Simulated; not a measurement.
# C4N: a trial structure relaxed, part 2 of 3

Where does this trial cell of C4N go when cell and atoms are let free?

DFT PBE, scalar-relativistic, plane waves, PAW. Earlier steps stand in the parts before.

### Step 4. A loose first relaxation

input.yaml reads:

```yaml
crystal:
  lattice:
    - [2.0205194, -1.42937525, 0.0]
    - [2.0205194, 1.42937525, 0.0]
    - [-1.04968299, 0.0, 3.07348112]
  atoms:
    - { symbol: C, position: [0.1575, 0.1575, 0.655] }
    - { symbol: C, position: [0.8425, 0.8425, 0.345] }
    - { symbol: C, position: [0.6637, 0.6637, 0.67499998] }
    - { symbol: C, position: [0.3363, 0.3363, 0.32500002] }
    - { symbol: "N", position: [0.5, 0.5, 0.0] }
basis:
  ecutwfc: 420
kpoints:
  mp_grid: { grid: [8, 8, 6] }
hamiltonian:
  xc: pbe
scf:
  occupations: { method: gaussian, width: 0.1 }
  lower_state_search: "off"
output:
  forces: true
  stress: true
  eigenvalues: true
relax:
  adjacent_minimum: "off"
  f_tol: 0.04
  max_steps: 70
  cell: { stress_tol: 0.4 }
```

Started as:

```
dft run input.yaml --threads 1 --pin off --max-ram 2560MiB --backend cpu --events-out ev --progress --plain --runs-dir out
```

The log of the run:

```text
Warning: RAYON_NUM_THREADS=1 ignored (pool sized by the plan → 1); use --threads N
Engine: dft, x86_64-unknown-linux-gnu
Pseudopotentials: kind: paw
Pseudopotential: C, paw, valence charge 4, recommended cutoff 420 eV (normal), C.paw
Pseudopotential: N, paw, valence charge 5, recommended cutoff 420 eV (normal), N.paw
Functional definition: PBE
  parameter kappa = 0.804
  parameter beta = 0.06672455060314922
  exchange = pbe_x(kappa = kappa, mu = beta*pi^2/3)
  correlation = pbe_c(beta = beta)
Crystal: 5 atoms, lattice volume = 17.753 Å³
Basis set: ecut = 420 eV, 337 PW (Γ), exchange–correlation on 36×36×48 points (8 copies of the dense FFT grid, shifted against one another)
Bands: 16, of which v1, the nominal top of the filled ones, is band 11 counted from 1 (10 counted from 0)
Symmetry: 4 space group operations
Space group: C2/m (ITA 12), of the structure as read, at distance tolerance 2.6e-5 Å
k-points: 114 of 384
Non-local potential: C, projectors of the file, l = 0: 2, l = 1: 2, l = 2: 1
Non-local potential: N, projectors of the file, l = 0: 2, l = 1: 2, l = 2: 1
PAW form: soft (Blöchl's): semilocal exchange-correlation on the pseudo side does not see the compensation charge
PAW one-centre angular grid: C, 110 points (default); XC on 64 Gauss nodes
PAW one-centre angular grid: N, 110 points (default); XC on 64 Gauss nodes
Initial density: superposition of atomic densities (neutral atoms: chi_scale 0, normalization atom), corrected by the library's trained network
Initial wavefunctions: pseudopotential atomic-orbital guess
Functional: x = pbe(κ = 0.804, μ = 0.2195149727645171), c = pbe(β = 0.06672455060314922)
SCF iter   1: F=—  HF=-1362.784667 eV  |F-HF|=—  |Δ(HF+E_count)|=         —  Δρ=6.00e-2  dr2=5.43e-1  ethr=1.77e-3  ⟨swp⟩=5.6  Hψ=10556  notcnv=0
preconditioner: auto → none  [metal: Δε(μ)=0.019 eV  Ē_g=20.138 eV  σ=0.100 eV  W_gap=0.11  n_scr=6 (ndim 8)  ℏωp=40.4 eV  f_vac=0.000  D(μ)=1.00/eV (n_scr^D=10)  sad-step TF]
SCF iter   2: F=—  HF=-1362.704905 eV  |F-HF|=—  |Δ(HF+E_count)|=   7.98e-2  Δρ=3.67e-2  dr2=2.47e-1  ethr=1.77e-3  ⟨swp⟩=1.7  Hψ=2877  notcnv=0  defer=32
SCF iter   3: F=—  HF=-1362.633275 eV  |F-HF|=—  |Δ(HF+E_count)|=   7.16e-2  Δρ=4.33e-3  dr2=1.04e-3  ethr=1.17e-3  ⟨swp⟩=3.0  Hψ=3080  notcnv=0  defer=129
SCF iter   4: F=—  HF=-1362.633610 eV  |F-HF|=—  |Δ(HF+E_count)|=   3.35e-4  Δρ=6.58e-4  dr2=2.95e-5  ethr=4.94e-6  ⟨swp⟩=2.3  Hψ=3513  notcnv=0  defer=132
SCF iter   5: F=—  HF=-1362.633590 eV  |F-HF|=—  |Δ(HF+E_count)|=   2.03e-5  Δρ=9.60e-5  dr2=1.07e-6  ethr=1.40e-7  ⟨swp⟩=2.2  Hψ=2697  notcnv=0  defer=132
SCF iter   6: F=—  HF=-1362.633589 eV  |F-HF|=—  |Δ(HF+E_count)|=   8.61e-8  Δρ=2.63e-5  dr2=1.36e-7  ethr=4.76e-10  ⟨swp⟩=10.6  Hψ=10071  notcnv=0
SCF iter   7: F=-1362.633589 eV  HF=-1362.633589 eV  |F-HF|=5.14e-10  |Δ(HF+E_count)|=   4.17e-8  Δρ=4.24e-6  dr2=1.77e-9  ethr=4.76e-10  ⟨swp⟩=4.9  Hψ=5964  notcnv=0
SCF 1 converged in 7 iterations: F = -1362.633589 eV  dr2 = 1.77e-9
relax step   1: F+E_penalty+E_count = -1362.63358942 eV  Δ(F+E_penalty+E_count) = +0.000e0 eV  max|allowed force component| = 4.211e0 eV/Å  Δτ_max = 0.0000 Å  P = +427.704 GPa  Ω = 17.753 Å³  (7 SCF iters, dr2 threshold 1.00e-7 eV, accepted)
[... from here on, the SCF cycles and remarks between the steps are left out, and one step in 2 is shown ...]
relax step   2: F+E_penalty+E_count = -1367.89348468 eV  Δ(F+E_penalty+E_count) = -5.260e0 eV  max|allowed force component| = 2.710e0 eV/Å  Δτ_max = 0.0156 Å  P = +248.955 GPa  Ω = 20.243 Å³  energy of the carried Pulay correction = -2.417e-2 eV  (6 SCF iters, dr2 threshold 5.00e-7 eV, accepted)
relax step   4: F+E_penalty+E_count = -1372.94680151 eV  Δ(F+E_penalty+E_count) = -1.756e0 eV  max|allowed force component| = 1.383e0 eV/Å  Δτ_max = 0.0287 Å  P = +59.467 GPa  Ω = 25.708 Å³  energy of the carried Pulay correction = -6.762e-2 eV  (6 SCF iters, dr2 threshold 5.00e-7 eV, accepted)
relax step   6: F+E_penalty+E_count = -1374.16040796 eV  Δ(F+E_penalty+E_count) = -3.178e-1 eV  max|allowed force component| = 1.106e0 eV/Å  Δτ_max = 0.0443 Å  P = +7.812 GPa  Ω = 29.952 Å³  energy of the carried Pulay correction = -9.467e-2 eV  (6 SCF iters, dr2 threshold 5.00e-7 eV, accepted)
relax step   8: F+E_penalty+E_count = -1374.47263084 eV  Δ(F+E_penalty+E_count) = -1.432e-1 eV  max|allowed force component| = 7.421e-1 eV/Å  Δτ_max = 0.0389 Å  P = -4.819 GPa  Ω = 31.051 Å³  energy of the carried Pulay correction = -1.009e-1 eV  (6 SCF iters, dr2 threshold 5.00e-7 eV, accepted)
relax step  10: F+E_penalty+E_count = -1375.19673412 eV  Δ(F+E_penalty+E_count) = -4.964e-1 eV  max|allowed force component| = 3.007e0 eV/Å  Δτ_max = 0.0477 Å  P = -2.891 GPa  Ω = 31.114 Å³  energy of the carried Pulay correction = -1.013e-1 eV  (6 SCF iters, dr2 threshold 5.00e-7 eV, accepted)
relax step  12: F+E_penalty+E_count = -1375.91421610 eV  Δ(F+E_penalty+E_count) = -2.911e-1 eV  max|allowed force component| = 5.457e-1 eV/Å  Δτ_max = 0.0907 Å  P = +11.213 GPa  Ω = 31.894 Å³  energy of the carried Pulay correction = -1.056e-1 eV  (6 SCF iters, dr2 threshold 5.00e-7 eV, accepted)
relax step  14: F+E_penalty+E_count = -1375.97570901 eV  Δ(F+E_penalty+E_count) = +1.669e-1 eV  max|allowed force component| = 4.959e0 eV/Å  Δτ_max = 0.1968 Å  P = -32.532 GPa  Ω = 35.893 Å³  energy of the carried Pulay correction = -1.257e-1 eV  (6 SCF iters, dr2 threshold 5.00e-7 eV, rejected (line search))
relax step  16: F+E_penalty+E_count = -1376.54207689 eV  Δ(F+E_penalty+E_count) = -1.933e-1 eV  max|allowed force component| = 2.527e0 eV/Å  Δτ_max = 0.0963 Å  P = +0.999 GPa  Ω = 33.616 Å³  energy of the carried Pulay correction = -1.146e-1 eV  (6 SCF iters, dr2 threshold 5.00e-7 eV, accepted)
relax step  18: F+E_penalty+E_count = -1376.58248837 eV  Δ(F+E_penalty+E_count) = +1.090e-1 eV  max|allowed force component| = 5.910e0 eV/Å  Δτ_max = 0.1593 Å  P = -10.960 GPa  Ω = 33.248 Å³  energy of the carried Pulay correction = -1.127e-1 eV  (6 SCF iters, dr2 threshold 5.00e-7 eV, rejected (line search))
relax step  20: F+E_penalty+E_count = -1377.01532141 eV  Δ(F+E_penalty+E_count) = -8.559e-2 eV  max|allowed force component| = 1.105e0 eV/Å  Δτ_max = 0.0499 Å  P = -0.053 GPa  Ω = 32.717 Å³  energy of the carried Pulay correction = -1.099e-1 eV  (6 SCF iters, dr2 threshold 5.00e-7 eV, accepted)
relax step  22: F+E_penalty+E_count = -1377.04596506 eV  Δ(F+E_penalty+E_count) = +4.147e-4 eV  max|allowed force component| = 8.000e-1 eV/Å  Δτ_max = 0.0190 Å  P = -2.689 GPa  Ω = 32.265 Å³  energy of the carried Pulay correction = -1.076e-1 eV  (6 SCF iters, dr2 threshold 5.00e-7 eV, rejected (line search))
relax step  24: F+E_penalty+E_count = -1377.06357773 eV  Δ(F+E_penalty+E_count) = -9.598e-4 eV  max|allowed force component| = 9.142e-2 eV/Å  Δτ_max = 0.0053 Å  P = +0.260 GPa  Ω = 32.239 Å³  energy of the carried Pulay correction = -1.074e-1 eV  (6 SCF iters, dr2 threshold 5.00e-7 eV, accepted)
relax step  26: F+E_penalty+E_count = -1379.60761104 eV  Δ(F+E_penalty+E_count) = -2.542e0 eV  max|allowed force component| = 4.513e-1 eV/Å  Δτ_max = 0.0000 Å  P = +43.093 GPa  Ω = 32.218 Å³  stress off target by 8.57e1 GPa  SCF on the basis re-selected at this cell (its energy is not comparable with the rows above)  (7 SCF iters)
relax step  28: F+E_penalty+E_count = -1380.83021898 eV  Δ(F+E_penalty+E_count) = -5.349e-1 eV  max|allowed force component| = 3.526e-1 eV/Å  Δτ_max = 0.0245 Å  P = +26.294 GPa  Ω = 35.787 Å³  energy of the carried Pulay correction = -3.328e-2 eV  (6 SCF iters, dr2 threshold 5.00e-7 eV, accepted)
relax step  30: F+E_penalty+E_count = -1381.58717088 eV  Δ(F+E_penalty+E_count) = -3.380e-1 eV  max|allowed force component| = 2.696e-1 eV/Å  Δτ_max = 0.0200 Å  P = +14.226 GPa  Ω = 39.015 Å³  energy of the carried Pulay correction = -7.630e-2 eV  (6 SCF iters, dr2 threshold 5.00e-7 eV, accepted)
relax step  32: F+E_penalty+E_count = -1382.07112107 eV  Δ(F+E_penalty+E_count) = -2.196e-1 eV  max|allowed force component| = 4.455e-1 eV/Å  Δτ_max = 0.0324 Å  P = +6.311 GPa  Ω = 42.154 Å³  energy of the carried Pulay correction = -1.143e-1 eV  (6 SCF iters, dr2 threshold 5.00e-7 eV, accepted)
relax step  34: F+E_penalty+E_count = -1382.20082921 eV  Δ(F+E_penalty+E_count) = -1.589e-2 eV  max|allowed force component| = 4.940e-1 eV/Å  Δτ_max = 0.0334 Å  P = -3.107 GPa  Ω = 45.461 Å³  energy of the carried Pulay correction = -1.496e-1 eV  (6 SCF iters, dr2 threshold 5.00e-7 eV, accepted)
relax step  36: F+E_penalty+E_count = -1382.21097745 eV  Δ(F+E_penalty+E_count) = +9.358e-4 eV  max|allowed force component| = 3.083e-1 eV/Å  Δτ_max = 0.0033 Å  P = -0.596 GPa  Ω = 45.218 Å³  energy of the carried Pulay correction = -1.477e-1 eV  (6 SCF iters, dr2 threshold 5.00e-7 eV, accepted)
relax step  38: F+E_penalty+E_count = -1382.82629682 eV  Δ(F+E_penalty+E_count) = -6.136e-1 eV  max|allowed force component| = 7.417e-2 eV/Å  Δτ_max = 0.0000 Å  P = +9.575 GPa  Ω = 45.136 Å³  stress off target by 1.82e1 GPa  SCF on the basis re-selected at this cell (its energy is not comparable with the rows above)  (6 SCF iters)
relax step  40: F+E_penalty+E_count = -1383.08124870 eV  Δ(F+E_penalty+E_count) = -1.040e-1 eV  max|allowed force component| = 1.957e-1 eV/Å  Δτ_max = 0.0147 Å  P = +4.534 GPa  Ω = 48.435 Å³  energy of the carried Pulay correction = -1.951e-2 eV  (6 SCF iters, dr2 threshold 5.00e-7 eV, accepted)
relax step  42: F+E_penalty+E_count = -1383.18868627 eV  Δ(F+E_penalty+E_count) = -3.941e-2 eV  max|allowed force component| = 1.600e-1 eV/Å  Δτ_max = 0.0103 Å  P = +1.679 GPa  Ω = 51.330 Å³  energy of the carried Pulay correction = -4.473e-2 eV  (6 SCF iters, dr2 threshold 5.00e-7 eV, accepted)
relax step  44: F+E_penalty+E_count = -1383.20633468 eV  Δ(F+E_penalty+E_count) = +8.622e-5 eV  max|allowed force component| = 7.983e-2 eV/Å  Δτ_max = 0.0031 Å  P = +0.555 GPa  Ω = 53.588 Å³  energy of the carried Pulay correction = -6.537e-2 eV  (6 SCF iters, dr2 threshold 5.00e-7 eV, accepted)
relax step  46: F+E_penalty+E_count = -1383.34904812 eV  Δ(F+E_penalty+E_count) = -1.436e-1 eV  max|allowed force component| = 4.316e-2 eV/Å  Δτ_max = 0.0000 Å  P = +1.773 GPa  Ω = 53.805 Å³  stress off target by 4.44e0 GPa  SCF on the basis re-selected at this cell (its energy is not comparable with the rows above)  (7 SCF iters)
relax step  48: F+E_penalty+E_count = -1383.38934769 eV  Δ(F+E_penalty+E_count) = -1.455e-2 eV  max|allowed force component| = 1.653e-1 eV/Å  Δτ_max = 0.0030 Å  P = +0.326 GPa  Ω = 56.519 Å³  energy of the carried Pulay correction = -1.227e-2 eV  (6 SCF iters, dr2 threshold 5.00e-7 eV, accepted)
relax step  50: F+E_penalty+E_count = -1383.39207449 eV  Δ(F+E_penalty+E_count) = +3.399e-3 eV  max|allowed force component| = 6.115e-2 eV/Å  Δτ_max = 0.0027 Å  P = +0.024 GPa  Ω = 59.068 Å³  energy of the carried Pulay correction = -2.793e-2 eV  (6 SCF iters, dr2 threshold 5.00e-7 eV, accepted)
relax step  52: F+E_penalty+E_count = -1383.43669728 eV  Δ(F+E_penalty+E_count) = -4.590e-2 eV  max|allowed force component| = 1.355e-2 eV/Å  Δτ_max = 0.0000 Å  P = +0.317 GPa  Ω = 59.274 Å³  stress off target by 1.28e0 GPa  SCF on the basis re-selected at this cell (its energy is not comparable with the rows above)  (6 SCF iters)
relax step  54: F+E_penalty+E_count = -1383.43806140 eV  Δ(F+E_penalty+E_count) = +1.963e-3 eV  max|allowed force component| = 6.709e-2 eV/Å  Δτ_max = 0.0034 Å  P = -0.004 GPa  Ω = 61.817 Å³  energy of the carried Pulay correction = -1.009e-2 eV  (6 SCF iters, dr2 threshold 5.00e-7 eV, accepted)
relax step  56: F+E_penalty+E_count = -1383.43540383 eV  Δ(F+E_penalty+E_count) = +1.290e-3 eV  max|allowed force component| = 2.996e-3 eV/Å  Δτ_max = 0.0004 Å  P = -0.110 GPa  Ω = 62.731 Å³  energy of the carried Pulay correction = -1.451e-2 eV  (7 SCF iters, accepted)
relax step  58: F+E_penalty+E_count = -1383.45374610 eV  Δ(F+E_penalty+E_count) = +1.163e-3 eV  max|allowed force component| = 8.755e-2 eV/Å  Δτ_max = 0.0017 Å  P = +0.626 GPa  Ω = 63.830 Å³  energy of the carried Pulay correction = -3.912e-3 eV  (6 SCF iters, dr2 threshold 5.00e-7 eV, accepted)
relax step  60: F+E_penalty+E_count = -1383.46041542 eV  Δ(F+E_penalty+E_count) = -9.845e-3 eV  max|allowed force component| = 1.981e-2 eV/Å  Δτ_max = 0.0000 Å  P = +0.148 GPa  Ω = 64.937 Å³  stress off target by 2.69e-1 GPa  SCF on the basis re-selected at this cell (its energy is not comparable with the rows above)  (6 SCF iters)
[... 1 line left out ...]
SCF converged after 6 iterations
Free energy (F): -1383.460415 eV
Harris-Foulkes:  -1383.460415 eV  (|F-HF|=2.23e-10)
Internal energy: -1383.449187 eV  (E = F + TS)
E sigma→0 (E₀):  -1383.454801 eV
Entropy (-TS):   -0.011228 eV (-2.246 meV/atom)
Fermi energy:    2.458286 eV
--- Per-component energies (eV) ---
  E_band       = -127.872305
  E_kinetic    = 488.280280
  E_local      = -1187.056016  (includes V_loc(G=0)·N_el)
  E_nonlocal   = 156.220811
  E_hartree    = 384.345551
  E_xc         = -246.941433
  E_vxc        = -307.051490  (∫ρ·V_xc dr)
  E_paw        = -525.280202  (= ΣΔE_a)
  E_vpaw       = -46.957328  (= ΣTr[D̂ρ^β])
  E_aug_tail   = 0.000131  (compensation charges beyond the density's cutoff)
  E_ewald      = -453.018308
  E_smearing   = -0.011228  (= −TS)
  E_closure    = 0.000000  (closes the sum)
  Σ components = -1383.460415   (vs F -1383.460415, Δ=0.00e0)
--- Forces (eV/Å), atoms counted from 1 ---
  atom   1  C     -0.01980782    -0.00000000    -0.01391078
  atom   2  C      0.01980782     0.00000000     0.01391078
  atom   3  C      0.01957314     0.00000000    -0.00062783
  atom   4  C     -0.01957314    -0.00000000     0.00062783
  atom   5  N     -0.00000000     0.00000000     0.00000000
  max |Σ_I F_I| component: 2.02e-28 eV/Å
--- Stress (GPa, compression-positive) ---
        0.039969       0.000000      -0.016366
        0.000000       0.268915      -0.000000
       -0.016363      -0.000000       0.135772
  P = ⅓ Tr σ = 0.1482 GPa (1.482 kbar)
--- Band table (eV; the first three rows and the last of 114) ---
  k-point 0: bands = ["-17.2101", "-11.8257", "-11.5224", "-8.5014", "-8.3712", "-4.1705", "-3.8347", "0.0451", "0.2303", "0.8672", "2.2016", "5.8757", "6.9011", "7.4361", "9.6839", "11.2861"]
  k-point 1: bands = ["-17.0372", "-12.6514", "-11.0755", "-9.1754", "-7.2369", "-4.5264", "-3.5987", "-0.0879", "-0.0008", "1.1094", "2.1701", "5.2659", "7.2549", "7.6884", "10.7492", "11.3984"]
  k-point 2: bands = ["-16.5730", "-13.7837", "-10.8045", "-9.2588", "-6.3426", "-5.0482", "-2.9180", "-0.7673", "-0.6010", "1.9639", "2.0791", "4.7247", "7.8798", "8.5535", "11.4262", "11.6156"]
  k-point 113: bands = ["-16.1784", "-14.3247", "-10.7831", "-9.2338", "-6.2622", "-5.0814", "-2.7400", "-2.1796", "-0.8001", "2.4473", "2.8010", "5.4656", "8.0309", "10.5926", "10.7872", "11.4953"]
--- Relaxed structure (54 steps of the walk, 51 accepted, 6 SCFs on fresh bases) ---
  F+E_penalty+E_count = -1383.46041542 eV   max|allowed force component| = 1.981e-2 eV/Å   (the final SCF, on the basis selected at the relaxed cell)
  cell:  # Å, volume = 64.9367 Å³
    - [2.407319537098637, -3.674037892280783, 0.5313338003955396]
    - [2.407319537098637, 3.674037892280783, 0.5313338003955393]
    - [-0.44240009061708285, -1.1099104776112922e-16, 3.573340361338482]
  atoms:
    - { symbol: C, position: [0.12387461750774365, 0.12387461750774374, 0.45952179232818685] }
    - { symbol: C, position: [0.8761253824922566, 0.8761253824922564, 0.5404782076718129] }
    - { symbol: C, position: [0.5938452015053721, 0.5938452015053721, 0.6510083552658223] }
    - { symbol: C, position: [0.4061547984946276, 0.40615479849462766, 0.34899164473417743] }
    - { symbol: N, position: [0.5, 0.5, 0.0] }
```

Wall time 2 min (1 thread of AMD EPYC 9R45 (Zen 5), shared host); peak memory 0.44 GiB.

The steps of the relaxation:

| step | energy from step 1 (eV/cell) | largest force component (eV/Å) | pressure (GPa) | volume (Å³) |
| --- | --- | --- | --- | --- |
| 1 | 0.0000 | 4.2113 | 427.70 | 17.75 |
| 2 | -5.2599 | 2.7105 | 248.96 | 20.24 |
| 3 | -8.5571 | 1.5581 | 130.92 | 22.98 |
| 4 | -10.3132 | 1.3830 | 59.47 | 25.71 |
| 5 | -11.2090 | 0.7039 | 23.79 | 28.23 |
| 6 | -11.5268 | 1.1062 | 7.81 | 29.95 |
| 7 | -11.6958 | 0.7356 | -0.80 | 30.92 |
| 8 | -11.8390 | 0.7421 | -4.82 | 31.05 |
| 9 | -12.0667 | 1.2532 | -8.37 | 31.06 |
| 10 | -12.5631 | 3.0073 | -2.89 | 31.11 |
| 11 | -12.9896 | 1.1298 | 13.39 | 30.79 |
| 12 | -13.2806 | 0.5457 | 11.21 | 31.89 |
| 13 | -13.5090 | 1.9410 | -2.73 | 33.89 |
| 14 | -13.3421 | 4.9587 | -32.53 | 35.89 |
| 15 | -13.7152 | 0.9854 | -3.01 | 33.89 |
| 16 | -13.9085 | 2.5271 | 1.00 | 33.62 |
| 17 | -14.0579 | 1.8338 | -3.91 | 33.96 |
| 18 | -13.9489 | 5.9102 | -10.96 | 33.25 |
| 19 | -14.2961 | 1.2737 | -4.08 | 33.41 |
| 20 | -14.3817 | 1.1054 | -0.05 | 32.72 |
| 21 | -14.4128 | 0.9800 | -4.67 | 32.41 |
| 22 | -14.4124 | 0.8000 | -2.69 | 32.27 |
| 23 | -14.4290 | 0.2406 | -1.13 | 32.29 |
| 24 | -14.4300 | 0.0914 | 0.26 | 32.24 |
| 25 | -14.4316 | 0.0038 | 0.01 | 32.22 |
| 26 | -16.9740 | 0.4513 | 43.09 | 32.22 |
| 27 | -17.6617 | 0.2325 | 37.82 | 33.94 |
| 28 | -18.1966 | 0.3526 | 26.29 | 35.79 |
| 29 | -18.6155 | 0.2207 | 19.61 | 37.43 |
| 30 | -18.9536 | 0.2696 | 14.23 | 39.02 |
| 31 | -19.2179 | 0.4195 | 9.90 | 40.54 |
| 32 | -19.4375 | 0.4455 | 6.31 | 42.15 |
| 33 | -19.5513 | 0.5921 | 3.14 | 43.77 |
| 34 | -19.5672 | 0.4940 | -3.11 | 45.46 |
| 35 | -19.5783 | 0.2616 | 1.20 | 45.06 |
| 36 | -19.5774 | 0.3083 | -0.60 | 45.22 |
| 37 | -19.5791 | 0.0067 | -0.02 | 45.14 |
| 38 | -20.1927 | 0.0742 | 9.58 | 45.14 |
| 39 | -20.3437 | 0.2921 | 6.65 | 46.84 |
| 40 | -20.4477 | 0.1957 | 4.53 | 48.43 |
| 41 | -20.5157 | 0.0595 | 3.19 | 49.90 |
| 42 | -20.5551 | 0.1600 | 1.68 | 51.33 |
| 43 | -20.5728 | 0.0834 | 0.66 | 52.61 |
| 44 | -20.5727 | 0.0798 | 0.55 | 53.59 |
| 45 | -20.5719 | 0.0298 | -0.08 | 53.81 |
| 46 | -20.7155 | 0.0432 | 1.77 | 53.81 |
| 47 | -20.7412 | 0.0549 | 1.41 | 55.10 |
| 48 | -20.7558 | 0.1653 | 0.33 | 56.52 |
| 49 | -20.7619 | 0.1120 | 0.46 | 57.78 |
| 50 | -20.7585 | 0.0612 | 0.02 | 59.07 |
| 51 | -20.7572 | 0.0138 | 0.00 | 59.27 |
| 52 | -20.8031 | 0.0135 | 0.32 | 59.27 |
| 53 | -20.8064 | 0.0312 | 0.27 | 60.52 |
| 54 | -20.8045 | 0.0671 | 0.00 | 61.82 |
| 55 | -20.8031 | 0.0068 | 0.11 | 62.46 |
| 56 | -20.8018 | 0.0030 | -0.11 | 62.73 |
| 57 | -20.8213 | 0.0050 | 0.01 | 62.73 |
| 58 | -20.8202 | 0.0875 | 0.63 | 63.83 |
| 59 | -20.8170 | 0.0189 | 0.10 | 64.94 |
| 60 | -20.8268 | 0.0198 | 0.15 | 64.94 |

Step 1 is the start. Steps 26, 38, 46, 52, 57, 60 each repeat the geometry before them on a plane-wave basis chosen anew, so the energy can jump there without any move. Steps 14, 18, 22 were tried and not accepted. The walk judges its steps with a correction for the finite basis (Pulay term) that this column leaves out, so accepted steps can climb here and lower ones be refused.

Lengths and angles in the start's conventional setting:

|  | before | after | change |
| --- | --- | --- | --- |
| a (Å) | 4.041 | 4.931 | +22.0 % |
| b (Å) | 2.859 | 7.348 | +157.0 % |
| c (Å) | 3.248 | 3.601 | +10.9 % |
| β (°) | 108.86 | 84.61 | -22.3 % |
| volume (Å³/atom) | 3.55 | 12.99 | +265.8 % |
| shortest distance (Å) | 1.344 | 1.229 | -8.5 % |
| space group (0.01 Å) | C2/m | C2/m | same |

The end holds layers, chains or molecules that no bond joins, and this functional has no dispersion term, so the space between them comes out too large.

Forces and stress were held to the start's 4 operations: a distortion of lower symmetry was not tested.

### Step 5. Spin check on a coarse mesh

input.yaml reads:

```yaml
crystal:
  lattice:
    - [2.4652592077, -3.6740378923, 0.0]
    - [2.4652592077, 3.6740378923, 0.0]
    - [-0.3381543532, 0.0, 3.5847079116]
  atoms:
    - { symbol: C, position: [0.1238746175, 0.1238746175, 0.5404782077], spin: 1.0 }
    - { symbol: C, position: [0.8761253825, 0.8761253825, 0.4595217923], spin: 1.0 }
    - { symbol: C, position: [0.5938452015, 0.5938452015, 0.3489916447], spin: 1.0 }
    - { symbol: C, position: [0.4061547985, 0.4061547985, 0.6510083553], spin: 1.0 }
    - { symbol: "N", position: [0.5, 0.5, 0.0], spin: 1.0 }
basis:
  ecutwfc: 420
kpoints:
  mp_grid: { grid: [4, 4, 6] }
hamiltonian:
  xc: pbe
scf:
  occupations: { method: gaussian, width: 0.1 }
  lower_state_search: "off"
output:
  forces: true
  stress: true
  eigenvalues: true
  populations: true
magnetization:
  spin_polarized: true
```

Started as:

```
dft run input.yaml --threads 1 --pin off --max-ram 2560MiB --backend cpu --events-out ev --progress --plain --runs-dir out
```

The log of the run, shortened:

```text
[...]
SCF converged after 18 iterations
Magnetization: 0.1457 μB (10.5729 up, 10.4271 down)
Absolute magnetization: 0.1507 μB (∫|ρ↑−ρ↓|, with the PAW one-centre terms)
Spin contamination: 0.0178 ħ² per cell (⟨S²⟩ above its minimum at these occupations)
[...]
  k-point 0 ↑: bands = ["-17.2617", "-11.8357", "-11.5416", "-8.5316", "-8.3978", "-4.1865", "-3.8631", "-0.0090", "0.2203", "0.7875", "2.1947", "5.8348", "6.8928", "7.4232", "9.6756", "11.2787", "11.6099", "15.3341"]
[...]
--- Löwdin populations: 5 sites ---
  site symbol       q [e]    m [muB]
     0      C      3.9658     0.0114
     1      C      3.9658     0.0114
     2      C      3.8514     0.0057
     3      C      3.8514     0.0057
     4      N      5.1045     0.1095
  spilling = 0.012429 (of n_electrons = 21.000000)
```

Run time: 4.3 s. Hardware: 1 thread of AMD EPYC 9R45 (Zen 5), shared host; peak memory 0.37 GiB.

By site:

```
atom  moment in the atom's sphere (μB)  Löwdin electrons
  C1                              0.00              3.97
  C2                              0.00              3.97
  C3                              0.00              3.85
  C4                              0.00              3.85
  N5                              0.05              5.10
```

The Löwdin counts miss 0.26 of the 21 electrons, which the atomic orbitals do not span, so they are no charges.

The same cell is solved with trial moments on C and N. The largest site moment that stays is 0.05 μB and the cell's total 0.15 μB. The workflow keeps spin only above 0.25 μB on a site, so the next run goes without spin.

(Part 2 of 3 ends here.)
